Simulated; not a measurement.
# ZnGe2N2: from a guess to a relaxed structure, part 2 of 3

Where does this trial cell of ZnGe2N2 go when cell and atoms are let free?

DFT PBE, scalar-relativistic, plane waves, PAW. The steps go on from the part before.

## 3. Rough relaxation on the coarse mesh

File input.yaml:

```yaml
crystal:
  lattice:
    - [3.43826952, 0.0, 0.0]
    - [-1.71913476, 2.97762875, 0.0]
    - [0.0, 0.0, 7.74504811]
  atoms:
    - { symbol: Zn, position: [0.0, 0.0, 0.71941667] }
    - { symbol: Ge, position: [0.0, 0.0, 0.45775816] }
    - { symbol: Ge, position: [0.0, 0.0, 0.99370335] }
    - { symbol: "N", position: [0.33333333, 0.66666667, 0.9964271] }
    - { symbol: "N", position: [0.66666667, 0.33333333, 0.9964271] }
basis:
  ecutwfc: 420
kpoints:
  mp_grid: { grid: [6, 6, 2] }
hamiltonian:
  xc: pbe
scf:
  occupations: { method: gaussian, width: 0.1 }
  lower_state_search: "off"
output:
  forces: true
  stress: true
  eigenvalues: true
relax:
  adjacent_minimum: "off"
  f_tol: 0.04
  max_steps: 70
  cell: { stress_tol: 0.4 }
```

Started as:

```console
$ dft run input.yaml --threads 1 --pin off --max-ram 2048MiB --backend cpu --events-out ev --progress --plain --runs-dir out
```

The log of the run:

```text
Warning: RAYON_NUM_THREADS=1 ignored (pool sized by the plan → 1); use --threads N
Engine: dft, aarch64-unknown-linux-gnu
Pseudopotentials: kind: paw
Pseudopotential: Zn, paw, valence charge 12, recommended cutoff 420 eV (normal), Zn.paw
Pseudopotential: Ge, paw, valence charge 14, recommended cutoff 420 eV (normal), Ge.paw
Pseudopotential: N, paw, valence charge 5, recommended cutoff 420 eV (normal), N.paw
Functional definition: PBE
  parameter kappa = 0.804
  parameter beta = 0.06672455060314922
  exchange = pbe_x(kappa = kappa, mu = beta*pi^2/3)
  correlation = pbe_c(beta = beta)
Crystal: 5 atoms, lattice volume = 79.293 Å³
Basis set: ecut = 420 eV, 1537 PW (Γ), exchange–correlation on 48×48×108 points (8 copies of the dense FFT grid, shifted against one another)
Bands: 30, of which v1, the nominal top of the filled ones, is band 25 counted from 1 (24 counted from 0)
Symmetry: 12 space group operations
Space group: P6mm (ITA 183), of the structure as read, at distance tolerance 4.3e-5 Å
k-points: 14 of 72
Non-local potential: Zn, projectors of the file, l = 0: 2, l = 1: 2, l = 2: 3, l = 3: 1
Non-local potential: Ge, projectors of the file, l = 0: 2, l = 1: 2, l = 2: 3, l = 3: 1
Non-local potential: N, projectors of the file, l = 0: 2, l = 1: 2, l = 2: 1
PAW form: soft (Blöchl's): semilocal exchange-correlation on the pseudo side does not see the compensation charge
PAW one-centre angular grid: Zn, 590 points (default); XC on 64 Gauss nodes
PAW one-centre angular grid: Ge, 590 points (default); XC on 64 Gauss nodes
PAW one-centre angular grid: N, 110 points (default); XC on 64 Gauss nodes
Initial density: superposition of atomic densities (neutral atoms: chi_scale 0, normalization atom), corrected by the library's trained network
Initial wavefunctions: pseudopotential atomic-orbital guess
Functional: x = pbe(κ = 0.804, μ = 0.2195149727645171), c = pbe(β = 0.06672455060314922)
SCF iter   1: F=—  HF=-12666.719820 eV  |F-HF|=—  |Δ(HF+E_count)|=         —  Δρ=1.50e-2  dr2=7.92e-1  ethr=1.77e-3  ⟨swp⟩=5.6  Hψ=1735  notcnv=0
preconditioner: auto → LDOS  [insulator: Δε(μ)=0.264 eV  Ē_g=16.428 eV  σ=0.100 eV  W_gap=0.55  n_scr=24 (ndim 8)  ℏωp=29.5 eV  f_vac=0.065  D(μ)=2.31/eV (n_scr^D=22)  ε∞_Penn≈4.2  β→1.0]
SCF iter   2: F=—  HF=-12666.679008 eV  |F-HF|=—  |Δ(HF+E_count)|=   4.08e-2  Δρ=1.62e-2  dr2=6.22e-1  ethr=1.58e-3  ⟨swp⟩=2.0  Hψ=583  notcnv=0  defer=10
SCF iter   3: F=—  HF=-12666.627590 eV  |F-HF|=—  |Δ(HF+E_count)|=   5.14e-2  Δρ=4.30e-3  dr2=2.51e-2  ethr=1.24e-3  ⟨swp⟩=2.0  Hψ=481  notcnv=0  defer=10
SCF iter   4: F=—  HF=-12666.625646 eV  |F-HF|=—  |Δ(HF+E_count)|=   1.94e-3  Δρ=1.56e-3  dr2=1.84e-3  ethr=5.01e-5  ⟨swp⟩=2.0  Hψ=640  notcnv=0  defer=8
SCF iter   5: F=—  HF=-12666.625274 eV  |F-HF|=—  |Δ(HF+E_count)|=   3.72e-4  Δρ=6.43e-4  dr2=8.06e-4  ethr=3.67e-6  ⟨swp⟩=2.0  Hψ=583  notcnv=0  defer=8
SCF iter   6: F=—  HF=-12666.625220 eV  |F-HF|=—  |Δ(HF+E_count)|=   5.43e-5  Δρ=3.16e-4  dr2=1.02e-4  ethr=1.61e-6  ⟨swp⟩=2.1  Hψ=495  notcnv=0  defer=8
SCF iter   7: F=—  HF=-12666.625220 eV  |F-HF|=—  |Δ(HF+E_count)|=   4.64e-7  Δρ=1.83e-4  dr2=5.68e-5  ethr=2.05e-7  ⟨swp⟩=2.4  Hψ=535  notcnv=0  defer=8
SCF iter   8: F=—  HF=-12666.625118 eV  |F-HF|=—  |Δ(HF+E_count)|=   1.03e-4  Δρ=5.51e-5  dr2=1.05e-5  ethr=1.14e-7  ⟨swp⟩=1.6  Hψ=420  notcnv=0  defer=8
SCF iter   9: F=—  HF=-12666.625117 eV  |F-HF|=—  |Δ(HF+E_count)|=   4.09e-7  Δρ=1.97e-5  dr2=1.34e-6  ethr=2.10e-8  ⟨swp⟩=1.0  Hψ=410  notcnv=0  defer=8
SCF iter  10: F=-12666.625117 eV  HF=-12666.625117 eV  |F-HF|=2.20e-8  |Δ(HF+E_count)|=   7.14e-8  Δρ=5.93e-6  dr2=3.88e-8  ethr=2.00e-10  ⟨swp⟩=5.9  Hψ=1745  notcnv=0
SCF 1 converged in 10 iterations: F = -12666.625117 eV  dr2 = 3.88e-8
relax step   1: F+E_penalty+E_count = -12666.62511711 eV  Δ(F+E_penalty+E_count) = +0.000e0 eV  max|allowed force component| = 6.153e0 eV/Å  Δτ_max = 0.0000 Å  P = +26.809 GPa  Ω = 79.293 Å³  (10 SCF iters, dr2 threshold 1.00e-7 eV, accepted)
Crystal: 5 atoms, lattice volume = 84.816 Å³
Basis set: ecut = 420 eV, 1653 PW (Γ), exchange–correlation on 48×48×108 points (8 copies of the dense FFT grid, shifted against one another)
Initial density: handed on by an earlier stage of this run
Initial wavefunctions: those handed on with the density
iter 1 solved again at ethr=1.16e-3 eV; its pass at ethr=3.10e-3 eV (dr2=5.82e-1 eV) is discarded
SCF iter   1: F=—  HF=-12668.357079 eV  |F-HF|=—  |Δ(HF+E_count)|=         —  Δρ=1.68e-2  dr2=5.82e-1  ethr=1.16e-3  ⟨swp⟩=1.0  Hψ=2163  notcnv=0
preconditioner: auto → LDOS  [metal: Δε(μ)=0.012 eV  Ē_g=16.071 eV  σ=0.100 eV  W_gap=0.07  n_scr=24 (ndim 8)  ℏωp=28.5 eV  f_vac=0.031  D(μ)=2.03/eV (n_scr^D=10)  β→1.0]
SCF iter   2: F=—  HF=-12668.886182 eV  |F-HF|=—  |Δ(HF+E_count)|=   5.29e-1  Δρ=3.07e-2  dr2=5.32e0  ethr=1.16e-3  ⟨swp⟩=3.9  Hψ=793  notcnv=0  recentre
SCF iter   3: F=—  HF=-12668.282505 eV  |F-HF|=—  |Δ(HF+E_count)|=   6.04e-1  Δρ=6.08e-3  dr2=4.58e-2  ethr=1.16e-3  ⟨swp⟩=2.8  Hψ=771  notcnv=0  defer=13
SCF iter   4: F=—  HF=-12668.279013 eV  |F-HF|=—  |Δ(HF+E_count)|=   3.49e-3  Δρ=2.96e-3  dr2=1.49e-2  ethr=9.16e-5  ⟨swp⟩=2.6  Hψ=756  notcnv=0  defer=6
SCF iter   5: F=—  HF=-12668.277456 eV  |F-HF|=—  |Δ(HF+E_count)|=   1.56e-3  Δρ=1.50e-3  dr2=1.73e-3  ethr=2.99e-5  ⟨swp⟩=2.0  Hψ=532  notcnv=0  defer=6
SCF iter   6: F=—  HF=-12668.277138 eV  |F-HF|=—  |Δ(HF+E_count)|=   3.18e-4  Δρ=6.61e-4  dr2=6.39e-4  ethr=3.47e-6  ⟨swp⟩=2.1  Hψ=545  notcnv=0  defer=4
SCF iter   7: F=—  HF=-12668.277129 eV  |F-HF|=—  |Δ(HF+E_count)|=   8.62e-6  Δρ=3.32e-4  dr2=3.04e-4  ethr=1.28e-6  ⟨swp⟩=1.8  Hψ=454  notcnv=0  defer=4
SCF iter   8: F=—  HF=-12668.277000 eV  |F-HF|=—  |Δ(HF+E_count)|=   1.30e-4  Δρ=1.20e-4  dr2=3.79e-5  ethr=6.08e-7  ⟨swp⟩=1.0  Hψ=417  notcnv=0  defer=4
SCF iter   9: F=—  HF=-12668.276997 eV  |F-HF|=—  |Δ(HF+E_count)|=   2.28e-6  Δρ=2.38e-5  dr2=1.03e-6  ethr=7.58e-8  ⟨swp⟩=1.3  Hψ=430  notcnv=0  defer=4
SCF iter  10: F=-12668.276997 eV  HF=-12668.276997 eV  |F-HF|=8.26e-10  |Δ(HF+E_count)|=   7.86e-8  Δρ=5.42e-6  dr2=3.55e-8  ethr=1.00e-9  ⟨swp⟩=6.4  Hψ=1765  notcnv=0
SCF 2 converged in 10 iterations: F = -12668.276997 eV  dr2 = 3.55e-8
relax step   2: F+E_penalty+E_count = -12668.27699724 eV  Δ(F+E_penalty+E_count) = -1.652e0 eV  max|allowed force component| = 1.841e0 eV/Å  Δτ_max = 0.1981 Å  P = +11.089 GPa  Ω = 84.816 Å³  energy of the carried Pulay correction = -8.273e-3 eV  (10 SCF iters, dr2 threshold 5.00e-7 eV, accepted)
Crystal: 5 atoms, lattice volume = 86.872 Å³
Basis set: ecut = 420 eV, 1701 PW (Γ), exchange–correlation on 48×48×108 points (8 copies of the dense FFT grid, shifted against one another)
iter 1 solved again at ethr=2.87e-4 eV; its pass at ethr=3.10e-3 eV (dr2=1.44e-1 eV) is discarded
SCF iter   1: F=—  HF=-12668.829449 eV  |F-HF|=—  |Δ(HF+E_count)|=         —  Δρ=1.53e-2  dr2=1.44e-1  ethr=2.87e-4  ⟨swp⟩=1.0  Hψ=2212  notcnv=0
preconditioner: auto → Resta (q_TF=auto, 2.488 Å⁻¹)  ε∞=4.2  [insulator: Δε(μ)=0.130 eV  Ē_g=15.863 eV  σ=0.100 eV  W_gap=0.54  n_scr=24 (ndim 8)  ℏωp=28.2 eV  f_vac=0.001  D(μ)=1.58/eV (n_scr^D=4)  ε∞_Penn≈4.2]
SCF iter   2: F=—  HF=-12668.805691 eV  |F-HF|=—  |Δ(HF+E_count)|=   2.38e-2  Δρ=7.19e-3  dr2=2.21e-2  ethr=2.87e-4  ⟨swp⟩=2.1  Hψ=577  notcnv=0
preconditioner: auto → Kerker (q_TF=auto, 2.488 Å⁻¹)  [metal: Δε(μ)=0.095 eV  Ē_g=15.834 eV  σ=0.100 eV  W_gap=0.45  n_scr=24 (ndim 8)  ℏωp=28.2 eV  f_vac=0.000  D(μ)=1.77/eV (n_scr^D=4)]
SCF iter   3: F=—  HF=-12668.804675 eV  |F-HF|=—  |Δ(HF+E_count)|=   1.02e-3  Δρ=1.97e-3  dr2=2.15e-3  ethr=4.41e-5  ⟨swp⟩=2.0  Hψ=809  notcnv=0
SCF iter   4: F=—  HF=-12668.804249 eV  |F-HF|=—  |Δ(HF+E_count)|=   4.26e-4  Δρ=8.93e-4  dr2=7.11e-4  ethr=4.31e-6  ⟨swp⟩=2.9  Hψ=876  notcnv=0
SCF iter   5: F=—  HF=-12668.804273 eV  |F-HF|=—  |Δ(HF+E_count)|=   2.37e-5  Δρ=3.93e-4  dr2=1.88e-4  ethr=1.42e-6  ⟨swp⟩=2.9  Hψ=856  notcnv=0
SCF iter   6: F=—  HF=-12668.804210 eV  |F-HF|=—  |Δ(HF+E_count)|=   6.29e-5  Δρ=1.45e-4  dr2=3.74e-5  ethr=3.75e-7  ⟨swp⟩=2.3  Hψ=757  notcnv=0
SCF iter   7: F=—  HF=-12668.804209 eV  |F-HF|=—  |Δ(HF+E_count)|=   1.41e-6  Δρ=6.51e-5  dr2=8.63e-6  ethr=7.47e-8  ⟨swp⟩=2.0  Hψ=552  notcnv=0
SCF iter   8: F=—  HF=-12668.804209 eV  |F-HF|=—  |Δ(HF+E_count)|=   6.42e-7  Δρ=1.63e-5  dr2=9.70e-7  ethr=1.73e-8  ⟨swp⟩=2.1  Hψ=505  notcnv=0
SCF iter   9: F=-12668.804209 eV  HF=-12668.804209 eV  |F-HF|=1.16e-7  |Δ(HF+E_count)|=   6.83e-8  Δρ=7.27e-6  dr2=1.25e-7  ethr=1.00e-9  ⟨swp⟩=6.4  Hψ=1862  notcnv=0
SCF 3 converged in 9 iterations: F = -12668.804209 eV  dr2 = 1.25e-7
relax step   3: F+E_penalty+E_count = -12668.80420911 eV  Δ(F+E_penalty+E_count) = -5.272e-1 eV  max|allowed force component| = 1.040e0 eV/Å  Δτ_max = 0.1943 Å  P = +4.062 GPa  Ω = 86.872 Å³  energy of the carried Pulay correction = -1.121e-2 eV  (9 SCF iters, dr2 threshold 5.00e-7 eV, accepted)
[... from here on, the SCF cycles and remarks between the steps are left out ...]
relax step   4: F+E_penalty+E_count = -12668.98134748 eV  Δ(F+E_penalty+E_count) = -1.771e-1 eV  max|allowed force component| = 3.350e-1 eV/Å  Δτ_max = 0.1984 Å  P = +1.693 GPa  Ω = 86.366 Å³  energy of the carried Pulay correction = -1.050e-2 eV  (8 SCF iters, dr2 threshold 5.00e-7 eV, accepted)
relax step   5: F+E_penalty+E_count = -12669.02951096 eV  Δ(F+E_penalty+E_count) = -4.816e-2 eV  max|allowed force component| = 5.206e-1 eV/Å  Δτ_max = 0.0628 Å  P = -0.259 GPa  Ω = 88.420 Å³  energy of the carried Pulay correction = -1.338e-2 eV  (7 SCF iters, dr2 threshold 5.00e-7 eV, accepted)
relax step   6: F+E_penalty+E_count = -12669.16205980 eV  Δ(F+E_penalty+E_count) = -1.325e-1 eV  max|allowed force component| = 3.659e-1 eV/Å  Δτ_max = 0.1941 Å  P = -4.547 GPa  Ω = 91.782 Å³  energy of the carried Pulay correction = -1.795e-2 eV  (8 SCF iters, dr2 threshold 5.00e-7 eV, accepted)
relax step   7: F+E_penalty+E_count = -12669.18024918 eV  Δ(F+E_penalty+E_count) = -1.819e-2 eV  max|allowed force component| = 8.907e-1 eV/Å  Δτ_max = 0.1947 Å  P = -6.096 GPa  Ω = 92.070 Å³  energy of the carried Pulay correction = -1.833e-2 eV  (8 SCF iters, dr2 threshold 5.00e-7 eV, accepted)
relax step   8: F+E_penalty+E_count = -12669.38748058 eV  Δ(F+E_penalty+E_count) = -2.072e-1 eV  max|allowed force component| = 3.364e-1 eV/Å  Δτ_max = 0.0488 Å  P = +2.090 GPa  Ω = 81.402 Å³  energy of the carried Pulay correction = -3.227e-3 eV  (9 SCF iters, dr2 threshold 5.00e-7 eV, accepted)
relax step   9: F+E_penalty+E_count = -12669.41414294 eV  Δ(F+E_penalty+E_count) = -2.666e-2 eV  max|allowed force component| = 1.177e-1 eV/Å  Δτ_max = 0.0231 Å  P = +0.108 GPa  Ω = 82.531 Å³  energy of the carried Pulay correction = -4.919e-3 eV  (8 SCF iters, dr2 threshold 5.00e-7 eV, accepted)
relax step  10: F+E_penalty+E_count = -12669.41642364 eV  Δ(F+E_penalty+E_count) = -2.281e-3 eV  max|allowed force component| = 4.719e-2 eV/Å  Δτ_max = 0.0096 Å  P = -0.068 GPa  Ω = 82.660 Å³  energy of the carried Pulay correction = -5.111e-3 eV  (7 SCF iters, dr2 threshold 5.00e-7 eV, accepted)
relax step  11: F+E_penalty+E_count = -12669.41719446 eV  Δ(F+E_penalty+E_count) = -7.708e-4 eV  max|allowed force component| = 2.983e-2 eV/Å  Δτ_max = 0.0098 Å  P = +0.040 GPa  Ω = 82.353 Å³  energy of the carried Pulay correction = -4.654e-3 eV  (8 SCF iters, dr2 threshold 1.39e-7 eV, accepted)
Initial wavefunctions: pseudopotential atomic-orbital guess (no wavefunctions were taken with the density)
iter 1 solved again at ethr=2.85e-7 eV; its pass at ethr=3.10e-3 eV (dr2=1.43e-4 eV) is discarded
SCF iter   1: F=—  HF=-12669.410709 eV  |F-HF|=—  |Δ(HF+E_count)|=         —  Δρ=1.18e-3  dr2=6.63e-5  ethr=2.85e-7  ⟨swp⟩=2.1  Hψ=2630  notcnv=0
preconditioner: auto → Kerker (q_TF=auto, 2.511 Å⁻¹)  [metal: Δε(μ)=0.072 eV  Ē_g=16.157 eV  σ=0.100 eV  W_gap=0.35  n_scr=22 (ndim 8)  ℏωp=28.9 eV  f_vac=0.001  D(μ)=3.77/eV (n_scr^D=36)]
SCF iter   2: F=—  HF=-12669.420436 eV  |F-HF|=—  |Δ(HF+E_count)|=   9.73e-3  Δρ=5.97e-4  dr2=9.87e-6  ethr=1.33e-7  ⟨swp⟩=2.0  Hψ=588  notcnv=0
SCF iter   3: F=—  HF=-12669.423223 eV  |F-HF|=—  |Δ(HF+E_count)|=   2.79e-3  Δρ=2.20e-4  dr2=4.02e-6  ethr=1.97e-8  ⟨swp⟩=2.0  Hψ=577  notcnv=0
SCF iter   4: F=—  HF=-12669.423640 eV  |F-HF|=—  |Δ(HF+E_count)|=   4.17e-4  Δρ=1.81e-5  dr2=4.45e-7  ethr=8.04e-9  ⟨swp⟩=2.4  Hψ=578  notcnv=0
SCF iter   5: F=—  HF=-12669.423640 eV  |F-HF|=—  |Δ(HF+E_count)|=   1.43e-8  Δρ=9.80e-6  dr2=1.96e-7  ethr=8.91e-10  ⟨swp⟩=2.0  Hψ=519  notcnv=0
SCF iter   6: F=—  HF=-12669.423640 eV  |F-HF|=—  |Δ(HF+E_count)|=   4.84e-8  Δρ=4.42e-6  dr2=3.35e-8  ethr=3.93e-10  ⟨swp⟩=2.0  Hψ=498  notcnv=0
SCF iter   7: F=—  HF=-12669.423640 eV  |F-HF|=—  |Δ(HF+E_count)|=   2.17e-8  Δρ=1.94e-6  dr2=5.01e-9  ethr=6.70e-11  ⟨swp⟩=2.3  Hψ=759  notcnv=0
SCF iter   8: F=-12669.423640 eV  HF=-12669.423640 eV  |F-HF|=3.17e-10  |Δ(HF+E_count)|=   2.06e-9  Δρ=7.95e-7  dr2=7.45e-10  ethr=6.40e-12  ⟨swp⟩=4.0  Hψ=1406  notcnv=0
SCF 12 converged in 8 iterations: F = -12669.423640 eV  dr2 = 7.45e-10
relax step  12: F+E_penalty+E_count = -12669.42364031 eV  Δ(F+E_penalty+E_count) = -6.446e-3 eV  max|allowed force component| = 2.983e-2 eV/Å  Δτ_max = 0.0000 Å  P = +0.147 GPa  Ω = 82.353 Å³  stress off target by 1.51e-1 GPa  SCF on the basis re-selected at this cell (its energy is not comparable with the rows above)  (8 SCF iters)
basis re-selected at this cell: Δ(F+E_penalty+E_count) = -6.446e-3 eV, ΔP = +0.106 GPa vs the last step (what re-selecting the basis moved, of the pressure what is left beyond the Pulay correction that the steps carried, after the strain that the cell walked since its last selection, with what the two solves' SCF thresholds leave and, on support functions, any second-order correction that the steps lacked; it is no measure of the basis error at this ecutwfc). This SCF's stress stands 1.51e-1 GPa from its target on what of the cell is left free (relax.cell.stress_tol is 4.00e-1 GPa) and its largest allowed force component is 2.98e-2 eV/Å (relax.f_tol is 4.00e-2 eV/Å): within both
SCF converged after 8 iterations
Free energy (F): -12669.423640 eV
Harris-Foulkes:  -12669.423640 eV  (|F-HF|=3.17e-10)
Internal energy: -12669.404897 eV  (E = F + TS)
E sigma→0 (E₀):  -12669.414269 eV
Entropy (-TS):   -0.018743 eV (-3.749 meV/atom)
Fermi energy:    7.672907 eV
--- Per-component energies (eV) ---
  E_band       = -303.919497
  E_kinetic    = 597.212448
  E_local      = -7365.476061  (includes V_loc(G=0)·N_el)
  E_nonlocal   = 1542.895068
  E_hartree    = 3149.976148
  E_xc         = -403.154309
  E_vxc        = -326.597099  (∫ρ·V_xc dr)
  E_paw        = -6116.225948  (= ΣΔE_a)
  E_vpaw       = -1051.905621  (= ΣTr[D̂ρ^β])
  E_aug_tail   = 0.000396  (compensation charges beyond the density's cutoff)
  E_ewald      = -4074.632640
  E_smearing   = -0.018743  (= −TS)
  E_closure    = -0.000000  (closes the sum)
  Σ components = -12669.423640   (vs F -12669.423640, Δ=0.00e0)
--- Forces (eV/Å), atoms counted from 1 ---
  atom   1  Zn    -0.00000000     0.00000000    -0.01481771
  atom   2  Ge     0.00000000    -0.00000000     0.02982533
  atom   3  Ge    -0.00000000     0.00000000    -0.01157676
  atom   4  N      0.00000000     0.00000000    -0.00171528
  atom   5  N      0.00000000    -0.00000000    -0.00171528
  max |Σ_I F_I| component: 3.08e-7 eV/Å
--- Stress (GPa, compression-positive) ---
        0.144217      -0.000000      -0.000000
       -0.000000       0.144217      -0.000000
       -0.000000      -0.000000       0.151121
  P = ⅓ Tr σ = 0.1465 GPa (1.465 kbar)
--- Band table (eV; the first three rows and the last of 14) ---
  k-point 0: bands = ["-17.2005", "-17.1457", "-17.1457", "-17.1422", "-17.1422", "-16.9653", "-16.9653", "-16.9001", "-16.9001", "-16.8934", "-10.1088", "-2.1862", "-2.0204", "-0.0873", "0.4322", "0.6328", "0.6328", "0.6441", "0.6441", "3.3692", "3.3692", "4.8190", "5.3547", "6.0564", "6.0564", "8.1069", "9.7622", "11.6928", "11.6928", "12.7596"]
  k-point 1: bands = ["-17.1994", "-17.1457", "-17.1457", "-17.1422", "-17.1422", "-16.9653", "-16.9653", "-16.9001", "-16.9001", "-16.8945", "-10.1075", "-2.2318", "-2.1863", "0.0145", "0.6319", "0.6319", "0.6441", "0.6441", "1.4033", "2.6615", "3.3687", "3.3687", "6.0700", "6.0700", "7.0160", "8.1053", "9.1230", "11.5298", "11.5298", "13.8423"]
  k-point 2: bands = ["-17.1970", "-17.1503", "-17.1458", "-17.1442", "-17.1387", "-16.9656", "-16.9615", "-16.9018", "-16.9005", "-16.8909", "-9.7687", "-3.0437", "-1.7583", "0.2016", "0.4469", "0.5589", "0.6365", "0.7027", "0.7087", "2.6257", "2.6693", "4.7906", "5.5205", "7.1983", "7.5172", "7.7155", "9.4457", "10.8981", "11.1604", "12.0698"]
  k-point 13: bands = ["-17.1816", "-17.1608", "-17.1608", "-17.1354", "-17.1354", "-16.9573", "-16.9573", "-16.9048", "-16.9048", "-16.8836", "-6.7997", "-6.7997", "-2.7701", "-0.2808", "0.6279", "0.6279", "0.7319", "0.7319", "1.1645", "4.3874", "4.3874", "4.6006", "6.3537", "6.3537", "6.9410", "6.9410", "7.2977", "9.5017", "10.9200", "10.9200"]
--- Relaxed structure (11 steps of the walk, 11 accepted, 1 SCFs on fresh bases) ---
  F+E_penalty+E_count = -12669.42364031 eV   max|allowed force component| = 2.983e-2 eV/Å   (the final SCF, on the basis selected at the relaxed cell)
  cell:  # Å, volume = 82.3534 Å³
    - [3.564295577990194, 1.6954886729381155e-33, 1.4124303690521897e-18]
    - [-1.782147788995097, 3.086770517136047, -7.062151845260965e-19]
    - [3.1816415483307226e-18, 6.191828764086662e-33, 7.485202757513319]
  atoms:
    - { symbol: Zn, position: [8.38555069755938e-18, -2.4147195851050882e-34, 0.7445643786428419] }
    - { symbol: Ge, position: [-1.3164519553133771e-17, 2.9752794887902006e-34, 0.41827864170890444] }
    - { symbol: Ge, position: [2.7998593120424384e-17, 7.287278747906434e-34, 1.0776692679935362] }
    - { symbol: N, position: [0.33333333333333337, 0.6666666666666667, 0.9616100458273589] }
    - { symbol: N, position: [0.6666666666666667, 0.33333333333333337, 0.9616100458273589] }
```

It took 48 s on 1 thread of Arm Neoverse V2, shared host; peak memory 0.41 GiB.

Step by step:

```csv
step,energy from step 1 (eV/cell),largest force component (eV/Å),pressure (GPa),volume (Å³)
1,0.0000,6.1527,26.81,79.29
2,-1.6519,1.8410,11.09,84.82
3,-2.1791,1.0395,4.06,86.87
4,-2.3562,0.3350,1.69,86.37
5,-2.4044,0.5206,-0.26,88.42
6,-2.5369,0.3659,-4.55,91.78
7,-2.5551,0.8907,-6.10,92.07
8,-2.7624,0.3364,2.09,81.40
9,-2.7890,0.1177,0.11,82.53
10,-2.7913,0.0472,-0.07,82.66
11,-2.7921,0.0298,0.04,82.35
12,-2.7985,0.0298,0.15,82.35
```

Step 1 is the start. Step 12 repeats the geometry before it on a plane-wave basis chosen anew for that cell, so its energy need not be comparable with the rows above.

|  | before | after | change |
| --- | --- | --- | --- |
| a (Å) | 3.438 | 3.564 | +3.7 % |
| b (Å) | 3.438 | 3.564 | +3.7 % |
| c (Å) | 7.745 | 7.485 | -3.4 % |
| volume (Å³/atom) | 15.86 | 16.47 | +3.9 % |
| shortest distance (Å) | 1.985 | 2.058 | +3.7 % |
| space group (0.01 Å) | P6mm | P6mm | same |

The run keeps the 12 symmetry operations of the start, so it could not have lowered the symmetry.

[end of part 2 of 3]
